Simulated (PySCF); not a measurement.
# neopentyl bromide (C5H11Br): a tour of settings, part 2 of 2

PySCF 2.14.0. Atoms count from 0. The steps go on from the part before.

## 4. Spin-spin couplings: OLYP/6-31G*

The job: settings as JSON, then the geometry in Å.

```
{"job": {"kind": "j", "xc": "OLYP", "basis": "6-31G*"}, "charge": 0, "multiplicity": 1}
C     -0.285948    -1.242555    -0.909993
C     -0.003755    -0.014836    -0.035336
C     -1.031546     1.075690    -0.338753
C      1.407996     0.499960    -0.317182
C     -0.123953    -0.470495     1.418352
Br     0.201210     0.954242     2.713461
H     -0.213633    -0.972447    -1.960488
H      0.432759    -2.035013    -0.710725
H     -1.286160    -1.629220    -0.725130
H     -0.848775     1.959611     0.268404
H     -0.974166     1.364833    -1.385322
H     -2.040642     0.720703    -0.136819
H      1.629054     1.375095     0.289895
H      1.503964     0.779906    -1.363499
H      2.148706    -0.267364    -0.098610
H     -1.126978    -0.838555     1.633480
H      0.604868    -1.247525     1.648355
```

With the program's defaults for keys left out, this is: OLYP/6-31G* indirect spin-spin coupling, non-relativistic, gas phase.

The program printed:

```text
coarse grid: 60424 points
cycle   1  E = -2771.5435234818  dE = -8.313e-01  |g| = 5.584e-01  |ddm| = 3.560e+00
cycle   2  E = -2771.4444780884  dE =  9.905e-02  |g| = 8.179e-01  |ddm| = 1.699e+00
cycle   3  E = -2771.6321214857  dE = -1.876e-01  |g| = 8.980e-02  |ddm| = 1.056e+00
cycle   4  E = -2771.6341965544  dE = -2.075e-03  |g| = 3.525e-02  |ddm| = 1.661e-01
cycle   5  E = -2771.6344672083  dE = -2.707e-04  |g| = 9.504e-03  |ddm| = 4.144e-02
cycle   6  E = -2771.6344883843  dE = -2.118e-05  |g| = 3.381e-03  |ddm| = 1.261e-02
cycle   7  E = -2771.6344910210  dE = -2.637e-06  |g| = 7.906e-04  |ddm| = 3.797e-03
final grid: 128208 points
cycle   8  E = -2771.6345263302  dE =  2.495e-08  |g| = 1.237e-03  |ddm| = 3.933e-03
cycle   9  E = -2771.6345255894  dE =  7.409e-07  |g| = 2.083e-03  |ddm| = 3.659e-03
cycle  10  E = -2771.6345267232  dE = -1.134e-06  |g| = 2.496e-04  |ddm| = 2.340e-03
cycle  11  E = -2771.6345267389  dE = -1.575e-08  |g| = 2.938e-05  |ddm| = 2.722e-04
cycle  12  E = -2771.6345267392  dE = -2.747e-10  |g| = 5.665e-06  |ddm| = 4.869e-05
converged SCF energy = -2771.6345267392

Indirect spin-spin couplings (Hz)
  i      j    bonds     total        FC       PSO       DSO        SD
  0 C    1 C    1     42.096    42.335    -0.512     0.273         -
  0 C    2 C    2     -0.134    -0.044    -0.118     0.028         -
  0 C    3 C    2     -0.135    -0.045    -0.118     0.028         -
  0 C    4 C    2      3.199     3.096     0.025     0.079         -
  0 C    6 H    1    139.293   137.712     0.762     0.819         -
  0 C    7 H    1    135.600   133.970     0.803     0.826         -
  0 C    8 H    1    135.560   133.931     0.803     0.826         -
  0 C    9 H    3      8.146     8.257     0.270    -0.380         -
  0 C   10 H    3      2.120     2.083    -0.035     0.073         -
  0 C   11 H    3      1.965     1.910    -0.031     0.086         -
  0 C   12 H    3      8.149     8.260     0.270    -0.380         -
  0 C   13 H    3      2.130     2.092    -0.035     0.073         -
  0 C   14 H    3      1.963     1.908    -0.030     0.085         -
  0 C   15 H    3      1.624     1.497    -0.043     0.169         -
  0 C   16 H    3      1.620     1.494    -0.043     0.169         -
  1 C    2 C    1     44.542    44.818    -0.564     0.288         -
  1 C    3 C    1     44.556    44.832    -0.564     0.288         -
  1 C    4 C    1     42.970    43.729    -1.120     0.362         -
  1 C    6 H    2     -2.509    -2.626     0.035     0.082         -
  1 C    7 H    2     -2.534    -2.644     0.037     0.073         -
  1 C    8 H    2     -2.537    -2.647     0.037     0.073         -
  1 C    9 H    2     -2.918    -3.111     0.019     0.174         -
  1 C   10 H    2     -2.214    -2.329     0.019     0.096         -
  1 C   11 H    2     -2.614    -2.718    -0.009     0.112         -
  1 C   12 H    2     -2.921    -3.114     0.019     0.174         -
  1 C   13 H    2     -2.210    -2.325     0.019     0.096         -
  1 C   14 H    2     -2.611    -2.714    -0.009     0.112         -
  1 C   15 H    2     -1.097    -1.222    -0.091     0.216         -
  1 C   16 H    2     -1.095    -1.220    -0.091     0.216         -
  2 C    3 C    2      0.242     0.318    -0.112     0.036         -
  2 C    4 C    2     -0.585    -0.529    -0.134     0.078         -
  2 C    6 H    3      1.962     1.919    -0.043     0.086         -
  2 C    7 H    3      7.641     7.778     0.265    -0.402         -
  2 C    8 H    3      1.924     1.875    -0.044     0.093         -
  2 C    9 H    1    139.228   137.564     0.688     0.976         -
  2 C   10 H    1    135.875   134.168     0.829     0.878         -
  2 C   11 H    1    135.104   133.370     0.822     0.912         -
  2 C   12 H    3      1.874     1.761    -0.041     0.153         -
  2 C   13 H    3      1.862     1.792    -0.024     0.094         -
  2 C   14 H    3      7.691     7.804     0.276    -0.390         -
  2 C   15 H    3      1.934     1.786    -0.038     0.186         -
  2 C   16 H    3      5.747     5.852     0.265    -0.370         -
  3 C    4 C    2     -0.585    -0.529    -0.134     0.078         -
  3 C    6 H    3      1.958     1.915    -0.043     0.086         -
  3 C    7 H    3      1.926     1.877    -0.044     0.093         -
  3 C    8 H    3      7.638     7.775     0.264    -0.402         -
  3 C    9 H    3      1.866     1.754    -0.040     0.153         -
  3 C   10 H    3      1.872     1.801    -0.024     0.095         -
  3 C   11 H    3      7.690     7.804     0.276    -0.390         -
  3 C   12 H    1    139.189   137.524     0.689     0.976         -
  3 C   13 H    1    135.885   134.177     0.829     0.878         -
  3 C   14 H    1    135.102   133.369     0.822     0.912         -
  3 C   15 H    3      5.750     5.855     0.265    -0.370         -
  3 C   16 H    3      1.942     1.793    -0.038     0.186         -
  4 C    6 H    3     13.713    13.687     0.320    -0.294         -
  4 C    7 H    3      2.457     2.187     0.009     0.262         -
  4 C    8 H    3      2.466     2.196     0.009     0.262         -
  4 C    9 H    3      2.235     2.089    -0.075     0.220         -
  4 C   10 H    3      8.701     8.748     0.252    -0.299         -
  4 C   11 H    3      2.200     2.083    -0.153     0.270         -
  4 C   12 H    3      2.230     2.085    -0.075     0.220         -
  4 C   13 H    3      8.702     8.749     0.252    -0.299         -
  4 C   14 H    3      2.210     2.092    -0.153     0.271         -
  4 C   15 H    1    156.873   155.682    -0.213     1.403         -
  4 C   16 H    1    156.867   155.677    -0.213     1.403         -
  6 H    7 H    2    -16.449   -15.516     1.249    -2.181         -
  6 H    8 H    2    -16.476   -15.544     1.248    -2.180         -
  6 H    9 H    4     -0.266     0.163     0.884    -1.312         -
  6 H   10 H    4      0.406    -0.127    -1.004     1.538         -
  6 H   11 H    4     -0.312    -0.137     0.165    -0.340         -
  6 H   12 H    4     -0.261     0.167     0.884    -1.312         -
  6 H   13 H    4      0.418    -0.115    -1.003     1.536         -
  6 H   14 H    4     -0.314    -0.137     0.168    -0.344         -
  6 H   15 H    4     -0.435    -0.079     0.884    -1.241         -
  6 H   16 H    4     -0.437    -0.080     0.885    -1.241         -
  7 H    8 H    2    -15.529   -14.620     1.258    -2.166         -
  7 H    9 H    4      3.243     3.791     1.165    -1.713         -
  7 H   10 H    4     -0.438     0.089     0.910    -1.438         -
  7 H   11 H    4     -0.457     0.039     0.908    -1.403         -
  7 H   12 H    4     -0.401     0.025     0.892    -1.317         -
  7 H   13 H    4     -0.326    -0.136     0.156    -0.346         -
  7 H   14 H    4      0.497    -0.094    -1.004     1.595         -
  7 H   16 H    4      0.729    -0.146    -1.104     1.980         -
  8 H    9 H    4     -0.401     0.024     0.892    -1.317         -
  8 H   10 H    4     -0.328    -0.138     0.157    -0.347         -
  8 H   11 H    4      0.493    -0.099    -1.006     1.598         -
  8 H   12 H    4      3.241     3.789     1.165    -1.713         -
  8 H   13 H    4     -0.432     0.096     0.911    -1.438         -
  8 H   14 H    4     -0.459     0.037     0.907    -1.403         -
  8 H   15 H    4      0.738    -0.138    -1.105     1.981         -
  9 H   10 H    2    -16.352   -15.705     1.174    -1.822         -
  9 H   11 H    2    -15.877   -15.320     1.147    -1.704         -
  9 H   12 H    4      0.740    -0.182    -1.115     2.037         -
  9 H   13 H    4     -0.176    -0.138     0.124    -0.163         -
  9 H   14 H    4     -0.423     0.014     0.886    -1.323         -
  9 H   15 H    4     -0.174    -0.198     0.126    -0.102         -
  9 H   16 H    4     -0.996    -0.344     0.920    -1.571         -
 10 H   11 H    2    -16.031   -15.228     1.223    -2.026         -
 10 H   12 H    4     -0.176    -0.138     0.123    -0.161         -
 10 H   13 H    4      0.469    -0.084    -0.982     1.536         -
 10 H   14 H    4     -0.417     0.068     0.909    -1.394         -
 10 H   15 H    4     -0.485    -0.128     0.865    -1.223         -
 10 H   16 H    4      2.111     2.654     1.152    -1.694         -
 11 H   12 H    4     -0.422     0.015     0.887    -1.324         -
 11 H   13 H    4     -0.421     0.065     0.908    -1.394         -
 11 H   14 H    4      3.028     3.610     1.173    -1.755         -
 11 H   15 H    4      0.786    -0.155    -1.118     2.060         -
 11 H   16 H    4     -0.433     0.000     0.860    -1.293         -
 12 H   13 H    2    -16.368   -15.721     1.173    -1.820         -
 12 H   14 H    2    -15.890   -15.334     1.145    -1.701         -
 12 H   15 H    4     -0.996    -0.345     0.920    -1.571         -
 12 H   16 H    4     -0.175    -0.198     0.127    -0.103         -
 13 H   14 H    2    -16.016   -15.213     1.224    -2.027         -
 13 H   15 H    4      2.115     2.657     1.152    -1.694         -
 13 H   16 H    4     -0.483    -0.126     0.865    -1.222         -
 14 H   15 H    4     -0.429     0.004     0.860    -1.293         -
 14 H   16 H    4      0.796    -0.147    -1.120     2.062         -
 15 H   16 H    2    -12.613   -12.606     0.962    -0.968         -
```

It took 23 s on 1 thread of Intel Xeon Platinum 8488C, shared host; peak memory 0.65 GiB.

The basis is not made for couplings: without tight functions at the nuclei these values are rough.

Key values: J(C4,H15) 156.9 Hz, J(C0,H6) 136.8 Hz, J(C0,C1) 43.7 Hz (means over like pairs).

## 5. NMR shieldings: HCTH407/6-31G*

Same as in step 4 but for these lines:

```diff
@@ -1,2 +1,2 @@
-{"job": {"kind": "j", "xc": "OLYP", "basis": "6-31G*"}, "charge": 0, "multiplicity": 1}
+{"job": {"kind": "nmr", "xc": "HCTH407", "basis": "6-31G*", "pop": true, "scf": {"aux": "def2-qzvpp-jkfit"}}, "charge": 0, "multiplicity": 1}
 C     -0.285948    -1.242555    -0.909993
```

Method: GIAO HCTH407/6-31G* NMR shielding, non-relativistic, gas phase.

The program printed:

```text
final grid: 128208 points
cycle   1  E = -2772.3218422810  dE = -8.377e-01  |g| = 5.836e-01  |ddm| = 3.563e+00
cycle   2  E = -2772.2207976246  dE =  1.010e-01  |g| = 8.437e-01  |ddm| = 1.739e+00
cycle   3  E = -2772.4166516820  dE = -1.959e-01  |g| = 9.442e-02  |ddm| = 1.074e+00
cycle   4  E = -2772.4188857464  dE = -2.234e-03  |g| = 3.250e-02  |ddm| = 1.675e-01
cycle   5  E = -2772.4191112645  dE = -2.255e-04  |g| = 1.057e-02  |ddm| = 3.961e-02
cycle   6  E = -2772.4191383325  dE = -2.707e-05  |g| = 2.951e-03  |ddm| = 1.307e-02
cycle   7  E = -2772.4191403911  dE = -2.059e-06  |g| = 7.778e-04  |ddm| = 3.570e-03
cycle   8  E = -2772.4191405464  dE = -1.554e-07  |g| = 1.392e-04  |ddm| = 1.002e-03
cycle   9  E = -2772.4191405498  dE = -3.342e-09  |g| = 3.337e-05  |ddm| = 1.494e-04
cycle  10  E = -2772.4191405501  dE = -2.865e-10  |g| = 4.465e-06  |ddm| = 4.675e-05
converged SCF energy = -2772.4191405501

GIAO shielding tensors (ppm)
atom      isotropic    diamagn.    paramagn.     s11        s22        s33       span
  0 C      162.792     249.032     -86.239    147.344    149.828    191.205     43.861
  1 C      157.527     235.296     -77.769    152.641    154.188    165.751     13.111
  2 C      164.901     248.691     -83.790    149.783    155.857    189.061     39.278
  3 C      164.886     248.684     -83.798    149.757    155.844    189.057     39.301
  4 C      134.112     247.431    -113.319     94.862    144.305    163.168     68.306
  5 Br    2418.579    3122.423    -703.844   2080.200   2173.877   3001.660    921.460
  6 H       31.120      31.051       0.069     27.499     28.669     37.190      9.691
  7 H       31.496      31.167       0.329     27.913     29.179     37.396      9.483
  8 H       31.498      31.170       0.328     27.915     29.183     37.395      9.480
  9 H       30.561      30.441       0.120     25.393     31.885     34.404      9.011
 10 H       31.595      31.135       0.460     27.955     29.356     37.474      9.519
 11 H       31.662      31.084       0.578     28.336     28.854     37.795      9.459
 12 H       30.561      30.443       0.118     25.396     31.887     34.401      9.006
 13 H       31.593      31.132       0.461     27.953     29.354     37.473      9.521
 14 H       31.660      31.081       0.579     28.330     28.856     37.793      9.463
 15 H       28.977      30.243      -1.266     22.061     29.951     34.918     12.857
 16 H       28.977      30.243      -1.266     22.062     29.952     34.917     12.855
```

It took 26 s on 1 thread of Intel Xeon Platinum 8488C, shared host; peak memory 0.66 GiB.

Shifts follow as δ = σ(reference) − σ, with reference shieldings (ppm) from runs at the same level and on the same kind of geometry: 1H TMS 32.42, 13C TMS 191.6. The references are single molecules in the gas phase. Atoms listed in one row are averaged.

```csv
atoms,environment,σ (ppm),δ (ppm)
C4,sp3 CH2 bonded to Br,134.1,57.5
C1,quaternary sp3 carbon,157.5,34.1
"C0, C2, C3",methyl carbon,164.2,27.4
"H15, H16",hydrogen on an sp3 CH2 bonded to Br,28.98,3.44
"H6, H7, H8, H9, H10 and 4 more",hydrogen on a methyl carbon,31.30,1.11
Br5,bromine bonded to C,2419,–
```

The run also stored atomic charges by several schemes (e):

```csv
atoms,Mulliken,IAO,Hirshfeld,ESP fit
"C0, C2, C3",-0.46,-0.42,-0.10,-0.51
C1,0.00,0.06,0.04,0.77
C4,-0.34,-0.28,-0.02,-0.81
Br5,-0.11,-0.09,-0.10,-0.08
```

Mayer bond orders: C0–C1 0.99, C1–C2 1.01, C1–C3 1.01, C1–C4 0.98, C4–Br5 0.98.

## 6. Comparing the runs: spin-spin couplings

Couplings (Hz), each a mean over the pairs like the one named, with basis size and wall time:

```csv
run,C4–H15,C0–H6,C0–C1,C1–C4,H6–H7,H15–H16,C4–H6,functions,time
PW91/def2-SVPD,179.3,152.5,68.4,69.1,-12.5,-9.9,6.3,229,87 s
OLYP/6-31G*,156.9,136.8,43.7,43.0,-16.1,-12.6,5.0,124,23 s
```

## 7. Summary of results

What follows sums up all 2 parts.

| quantity | value |
| --- | --- |
| lowest singlet (OLYP/cc-pVDZ) | 6.32 eV (196 nm), f = 0.000 |
| brightest single state of those computed | state 4, 7.41 eV, f = 0.070 |
| lowest triplet | 5.63 eV |
| largest coupling of the table (PW91/def2-SVPD) | 1J(C,H) C4–H15, 179.3 Hz (mean over like pairs) |
| 13C shifts against TMS (HCTH407/6-31G*, means over atoms taken as alike) | 57.5, 34.1, 27.4 ppm |
| 1H shifts against TMS (HCTH407/6-31G*, means over atoms taken as alike) | 3.44, 1.11 ppm |
| shieldings of Br (HCTH407/6-31G*) | Br5 2418.6 ppm |
| range of J(C4,H15), mean over like pairs | 156.9 to 179.3 Hz |

What this shows: Single values in the summary come from the first sound run of each kind (OLYP/cc-pVDZ; PW91/def2-SVPD; HCTH407/6-31G*), which need not be the best level. The lowest singlet, at 6.32 eV, is HOMO→LUMO 0.99 and is dark; of the 6 states computed, the strongest absorption comes from state 4 at 7.41 eV (the last state computed absorbs too, and its partners may lie past the list). The lowest triplet lies 0.69 eV below the lowest singlet. The basis of OLYP/cc-pVDZ has no diffuse functions, so Rydberg states are missing and the high states are unreliable. Of the pairs tabulated at PW91/def2-SVPD, C4–H15 (mean over like pairs) couples most strongly (179.3 Hz; Fermi contact 178.0 Hz). C4 stands next to heavy halogen, whose spin-orbit shielding this run leaves out, so the computed shift lies too far downfield, most of all for carbon beside Br or I. At HCTH407/6-31G*: The widest tensor belongs to Br5: span 921 ppm, with a paramagnetic part of -704 ppm. The coupling C4–H15, as a mean over pairs of its kind, runs from 156.9 Hz (OLYP/6-31G*) to 179.3 Hz (PW91/def2-SVPD). Spin-orbit coupling is left out, which matters for shieldings and couplings at and beside the heavy atoms. Couplings from bases without tight functions are rough.
